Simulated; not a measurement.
Mg2Au:

```
Mg Au
1.0
     4.25666    0.00000    0.00000
    -2.12833    3.68638    0.00000
     0.00000    0.00000    4.48968
Mg Au
2 1
Direct
  0.33333 0.66667 0.50000
  0.66667 0.33333 0.50000
  0.00000 0.00000 0.50000
```

The cell was built by a generator and needn't be a form met in nature.

```yaml
Program: an electronic-structure code
Task: single point
Functional: PBE
Potentials_or_basis: all-electron LAPW, scalar-relativistic
Cutoff: 289 eV (chosen from the basis error)
Basis_error_allowed: 0.001 eV/atom
k_mesh: 7 × 7 × 6
Occupations: fermi-dirac, width 0.05 eV
Spin: no spin polarisation
```

On this cell: pressure 25.5 GPa; largest force under 0.003 eV/Å; band gap on the k mesh none (metal or under the smearing width).

The same run follows on a disturbed copy (atoms moved at random, drawn with an rms of 0.05 Å):

```
Mg Au
1.0
     4.25666    0.00000    0.00000
    -2.12833    3.68638    0.00000
     0.00000    0.00000    4.48968
Mg Au
2 1
Direct
  0.32015 0.64789 0.50388
  0.66047 0.33930 0.50896
  0.00255 0.01084 0.50229
```

Q: What changes?

A: The energy (extrapolated to zero smearing) moves by +33.0 meV/atom; pressure 25.9 GPa; largest force 1.866 eV/Å; band gap on the k mesh none (metal or under the smearing width).

Forces in eV/Å, atoms in the order of the input:
```
Mg  -0.195  1.855 -0.057
Mg   0.481 -0.514  0.102
Au  -0.287 -1.341 -0.045
```

Stress tensor (GPa, compression positive):
```
39.71  0.08  0.03
 0.08 40.72  0.00
 0.03  0.00 -2.79
```

Caveats: so large a pressure means that the cell lies far from this level's equilibrium, or that cutoff or potentials fall short (some runs).

Time and hardware: of two timed runs behind this (PBE single point; inputs of 3 atoms), the shorter took 14 s of wall time and the longer 2.1 min, on 2 threads of Arm Neoverse V1. Launch command: `dft run input.yaml --threads 2 --pin off --max-ram 6144MiB --backend cpu --events-out ev --progress --plain --runs-dir out`. The hosts were shared, and the program was a development build.
